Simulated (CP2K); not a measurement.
# GFN1-xTB run of CH5InO2 (SMILES [CH3][In]([OH])[OH]), part 2 of 2

CP2K 2026.2.

### 3 The distorted shape

File run.inp:

```
&GLOBAL
  PROJECT_NAME run
  RUN_TYPE ENERGY
  PRINT_LEVEL MEDIUM
&END GLOBAL

&FORCE_EVAL
  METHOD QS
  &DFT
    &QS
      METHOD XTB
      EPS_DEFAULT 1.0E-10
      &XTB
        GFN_TYPE TBLITE
        &TBLITE
          METHOD GFN1
        &END TBLITE
        CHECK_ATOMIC_CHARGES F
      &END XTB
    &END QS
    &POISSON
      PERIODIC NONE
      POISSON_SOLVER ANALYTIC
    &END POISSON
    &SCF
      SCF_GUESS ATOMIC
      EPS_SCF 1.0E-06
      MAX_SCF 150
      ADDED_MOS 4
      &DIAGONALIZATION
        ALGORITHM STANDARD
      &END DIAGONALIZATION
      &MIXING
        METHOD DIRECT_P_MIXING
        ALPHA 0.4
      &END MIXING
    &END SCF
    &PRINT
      &MOMENTS
        PERIODIC F
        REFERENCE COM
        MAX_MOMENT 1
      &END MOMENTS
      &MO ON
        ENERGIES T
        OCCUPATION_NUMBERS T
        NDIGITS 6
        &EACH
          QS_SCF 0
        &END EACH
        ADD_LAST NUMERIC
      &END MO
      &HIRSHFELD OFF
      &END HIRSHFELD
    &END PRINT
  &END DFT
  &SUBSYS
    &CELL
      ABC 15 17 16.3
      PERIODIC NONE
    &END CELL
    &COORD
      C     -0.325551     0.107351    -1.572992
      In    -0.116051    -1.148949     0.131008
      O      1.201849    -2.618849     0.294108
      O     -1.137551    -1.125749     1.841808
      H     -1.365351     0.116351    -1.899592
      H      0.212100     1.936300    -1.107700
      H      0.308549    -0.263949    -2.376592
      H      1.126549    -3.056249     1.146308
      H     -1.816051    -0.449149     1.889308
    &END COORD
    &TOPOLOGY
      &CENTER_COORDINATES
      &END CENTER_COORDINATES
    &END TOPOLOGY
  &END SUBSYS
&END FORCE_EVAL
```

On the command line:

```sh
OMP_NUM_THREADS=1 cp2k.psmp -i run.inp -o run.out
```

Log:

```text
CP2K| version string:                                       CP2K version 2026.2
 CP2K| Input file name                                                   run.inp

 GLOBAL| Basis set file name                                           BASIS_SET
 GLOBAL| Potential file name                                           POTENTIAL
 GLOBAL| Coordinate file name                                      __STD_INPUT__
 GLOBAL| Method name                                                        CP2K
 GLOBAL| Project name                                                        run
 GLOBAL| Run type                                                         ENERGY
 GLOBAL| FFT library                                                       FFTW3
 GLOBAL| Diagonalization library                                       ScaLAPACK
 GLOBAL| Global print level                                               MEDIUM
 GLOBAL| Total number of message passing processes                             1
 GLOBAL| Number of threads for this process                                    1
 GLOBAL| CPU model name                                                  UNKNOWN

 CELL| Volume [angstrom^3]:                                          4156.500000
 CELL| Vector a [angstrom]:      15.000     0.000     0.000   |a| =    15.000000
 CELL| Vector b [angstrom]:       0.000    17.000     0.000   |b| =    17.000000
 CELL| Vector c [angstrom]:       0.000     0.000    16.300   |c| =    16.300000
 CELL| Angle (b,c), alpha [degree]:                                    90.000000
 CELL| Angle (a,c), beta  [degree]:                                    90.000000
 CELL| Angle (a,b), gamma [degree]:                                    90.000000
 CELL| Numerically orthorhombic:                                             YES
 CELL| Periodicity                                                          NONE

 GENERATE|  Preliminary Number of Bonds generated:                             0
 GENERATE|  Achieved consistency in connectivity generation.

                  #####   #####        #     #   #     #       #
                 #     # #     #      #    ##### #     #   # #####  ####
                 #     # #           #       #   ###   #       #   #    #
                 #     #  #####     #        #   #  #  #   #   #   ######
                 #   # #       #   #         #   #   # #   #   #   #
                 #    #  #     #  #          #   #  #  # # #   #    #   #
                  #### #  #####  #           #   ###   ##  #   #     ###

                                   GFN1-xTB
                                 Version 0.0

 xTB| Parameter file                                             xTB1_parameters
 xTB| Basis expansion STO-NG                                                   6
 xTB| Basis expansion STO-NG for Hydrogen                                      4
 xTB| Repulsive pair potential accuracy                               0.1000E-09
 xTB| Repulsive enhancement factor                                      0.000000
 xTB| Halogen interaction potential                                            T
 xTB| Halogen interaction potential cutoff radius                         20.000
 xTB| Nonbonded interactions                                                   F
 xTB| vdW potential type:                                              DFTD3(BJ)
 xTB| D3 Dispersion: Parameter                                         dftd3.dat
 xTB| Huckel constants ks kp kd                        1.850     2.250     2.000
 xTB| Huckel constants ksp k2sh                                  2.080     2.850
 xTB| Mataga-Nishimoto exponent                                            2.000
 xTB| Repulsion potential exponent                                         1.500
 xTB| Coordination number scaling kcn(s) kcn(p) kc     0.006    -0.003    -0.005
 xTB| Electronegativity scaling                                           -0.007
 xTB| Halogen potential scaling kxr kx2                          1.300     0.440
 xTB| SCC mixer:                                                       AUTO
 xTB| tblite accuracy:                                                 1.000E+00
 xTB| tblite SCC mixer damping:                                            0.400
 xTB| tblite SCC mixer iterations:                                           250
 xTB| tblite SCC mixer memory:                                               250
 xTB| tblite SCC mixer solver:                                         GVD
 xTB| tblite SCC mixer omega0:                                         1.000E-02
 xTB| tblite SCC mixer min weight:                                     1.000E+00
 xTB| tblite SCC mixer max weight:                                     1.000E+05
 xTB| tblite SCC mixer weight factor:                                  1.000E-02

 ATOMIC KIND INFORMATION

  1. Atomic kind: C                                     Number of atoms:       1

     Orbital Basis Set                                                 C _STO-6G

       Number of orbital shell sets:                                           2
       Number of orbital shells:                                               2
       Number of primitive Cartesian functions:                               12
       Number of Cartesian basis functions:                                    4
       Number of spherical basis functions:                                    4
       Norm type:                                                              3

     AE Potential information for                                         Carbon
       Gaussian exponent of the core charge distribution:               3.373250
       Electronic configuration (s p d ...):                       2   2   0   0

[... 102 lines left out ...]
 POISSON| Solver                                                        ANALYTIC
 POISSON| Periodicity                                                       NONE

 Extrapolation method: initial_guess

 Number of electrons:                                                         24
 Number of occupied orbitals:                                                 12
 Number of molecular orbitals:                                                31

 Number of orbital functions:                                                 31
 Number of independent orbital functions:                                     31

 SCF WAVEFUNCTION OPTIMIZATION

  Step     Update method      Time    Convergence         Total energy    Change
  ------------------------------------------------------------------------------
     1 TBLite/Diag 0.40E+00    0.0     1.52864182       -10.0074862549 -1.00E+01
     2 TBLite/Diag 0.40E+00    0.0     1.84203103       -11.9123094279 -1.90E+00
     3 TBLite/Diag 0.40E+00    0.0     1.24787641       -15.4284197416 -3.52E+00
     4 TBLite/Diag 0.40E+00    0.0     0.06113939       -15.5028686508 -7.44E-02
     5 TBLite/Diag 0.40E+00    0.0     0.04301282       -15.5426035708 -3.97E-02
     6 TBLite/Diag 0.40E+00    0.0     0.03010698       -15.5152455510  2.74E-02
     7 TBLite/Diag 0.40E+00    0.0     0.07950395       -15.5699481668 -5.47E-02
     8 TBLite/Diag 0.40E+00    0.0     0.08125872       -15.5867956731 -1.68E-02
     9 TBLite/Diag 0.40E+00    0.0     0.01399983       -15.5866413329  1.54E-04
    10 TBLite/Diag 0.40E+00    0.0     0.00808616       -15.5868875631 -2.46E-04
    11 TBLite/Diag 0.40E+00    0.0     0.00409472       -15.5868925889 -5.03E-06
    12 TBLite/Diag 0.40E+00    0.0     0.00318474       -15.5869062782 -1.37E-05
    13 TBLite/Diag 0.40E+00    0.0     0.00056016       -15.5869083286 -2.05E-06
    14 TBLite/Diag 0.40E+00    0.0     0.00049683       -15.5869086462 -3.18E-07
    15 TBLite/Diag 0.40E+00    0.0     0.00004571       -15.5869086699 -2.37E-08
    16 TBLite/Diag 0.40E+00    0.0     0.00006579       -15.5869086785 -8.66E-09
    17 TBLite/Diag 0.40E+00    0.0     0.00001135       -15.5869086790 -5.21E-10
    18 TBLite/Diag 0.40E+00    0.0     0.00000141       -15.5869086790 -8.43E-12
    19 TBLite/Diag 0.40E+00    0.0     0.00000051       -15.5869086790 -3.00E-13

  *** SCF run converged in    19 steps ***

  Core Hamiltonian energy:                                    -15.78988958379579
  Repulsive potential energy:                                   0.08868808997214
  Electrostatic energy:                                         0.11652319674020
  Self-consistent dispersion energy:                            0.00000000000000
  Non-self consistent dispersion energy:                       -0.00223038195833
  Correction for halogen bonding:                               0.00000000000000
  Electronic entropic energy:                                  -0.00000000000000
  Fermi energy:                                                -0.35731036575649

  Total energy:                                               -15.58690867904178
  Total energy (extrapolated to T->0):                        -15.58690867904178

 MULLIKEN POPULATION ANALYSIS

  # Atom   Element   Kind        Atomic population                    Net charge
       1     C          1                 4.052494                     -0.052494
       2     In         2                 2.425868                      0.574132
       3     O          3                 6.624522                     -0.624522
[... 5 lines of this table left out ...]
       9     H          4                 0.684080                      0.315920
 # Total charge                          24.000000                      0.000000

 TB_DIPOLE| Dipole type                                             non-periodic
 TB_DIPOLE| Ref. Point [Bohr]      14.54855997      14.90357501      16.18407259
 TB_DIPOLE| Moment [a.u.]          -0.59270240       0.93180833      -0.75384853
 TB_DIPOLE| Moment [Debye]         -1.50649909       2.36842030      -1.91609165
 TB_DIPOLE| Derivative [a.u.]       0.00000000       0.00000000       0.00000000

 MO| EIGENVALUES AND OCCUPATION NUMBERS
 MO|
 MO|  Index      Eigenvalue [a.u.]        Eigenvalue [eV]             Occupation
 MO|      1              -0.728040             -19.810979               2.000000
 MO|      2              -0.702523             -19.116636               2.000000
 MO|      3              -0.645657             -17.569223               2.000000
[... 27 lines of this table left out ...]
 MO|     31               0.671990              18.285773               0.000000
 MO| Sum:                                                              24.000000
 MO| E(Fermi):           -0.357310 a.u.         -9.722910 eV
 MO| Band gap:            0.111708 a.u.          3.039734 eV

 ENERGY| Total FORCE_EVAL ( QS ) energy [hartree]            -15.586908679041780

 MEMORY| Estimated peak process memory [MiB]                                 143

 -------------------------------------------------------------------------------
 ----                             MULTIGRID INFO                            ----
 -------------------------------------------------------------------------------
 total grid count     :          2652              cutoff [a.u.]            1.00

 -------------------------------------------------------------------------------
 -                                                                             -
 -                                T I M I N G                                  -
 -                                                                             -
 -------------------------------------------------------------------------------
 SUBROUTINE                       CALLS  ASD         SELF TIME        TOTAL TIME
                                MAXIMUM       AVERAGE  MAXIMUM  AVERAGE  MAXIMUM
 CP2K                                 1  1.0    0.003    0.003    0.044    0.044
 qs_energies                          1  2.0    0.000    0.000    0.035    0.035
 scf_env_do_scf                       1  3.0    0.000    0.000    0.032    0.032
 scf_env_do_scf_inner_loop           19  4.0    0.002    0.002    0.032    0.032
 qs_scf_new_mos                      19  5.0    0.000    0.000    0.026    0.026
 calculate_dm_sparse                 20  6.0    0.000    0.000    0.014    0.014
 cp_dbcsr_plus_fm_fm_t               20  7.0    0.000    0.000    0.014    0.014
 dbcsr_multiply_generic              20  8.0    0.001    0.001    0.010    0.010
 copy_dbcsr_to_fm                    39  6.4    0.000    0.000    0.005    0.005
 make_m2s                            40  9.0    0.000    0.000    0.005    0.005
 qs_init_subsys                       1  2.0    0.002    0.002    0.005    0.005
 eigensolver                         20  6.0    0.001    0.001    0.005    0.005
 qs_diis_b_step                      18  6.0    0.000    0.000    0.004    0.004
 dbcsr_complete_redistribute         79  8.2    0.002    0.002    0.004    0.004
 cp_fm_syevd                         20  7.0    0.003    0.003    0.003    0.003
 -------------------------------------------------------------------------------

 -------------------------------------------------------------------------------
```

It took 0.28 s on 1 thread of Arm Neoverse V1, shared host.

### 4 What came out

This closing draws on all 2 parts.

At GFN1-xTB:

| quantity | value |
| --- | --- |
| first shape: total energy | -15.71119 Eh |
| first shape: dipole moment (from atomic charges alone) | 3.47 D |
| first shape: HOMO energy | -11.77 eV |
| first shape: LUMO energy | -6.40 eV |
| first shape: HOMO–LUMO gap | 5.37 eV |
| first shape: dispersion energy | -5.27 kJ/mol |
| distorted shape: total energy | -15.58691 Eh |
| distorted shape: dipole moment (from atomic charges alone) | 3.40 D |
| distorted shape: HOMO energy | -11.87 eV |
| distorted shape: LUMO energy | -8.83 eV |
| distorted shape: HOMO–LUMO gap | 3.04 eV |
| distorted shape: dispersion energy | -5.86 kJ/mol |
| energy change with the C1–H6 bond stretched from 1.090 to 1.962 Å | 3.382 eV |

With the C1–H6 bond stretched from 1.090 to 1.962 Å the energy rises by 3.38 eV (78 kcal/mol). The first shape isn't relaxed at this level, so the change isn't measured from a minimum. A restricted reference can't describe the breaking bond well at this length. The dipole (first shape) comes from point charges on the atoms alone, without atomic dipoles, so it is partial. The dipole (distorted shape) comes from point charges on the atoms alone, without atomic dipoles, so it is partial.
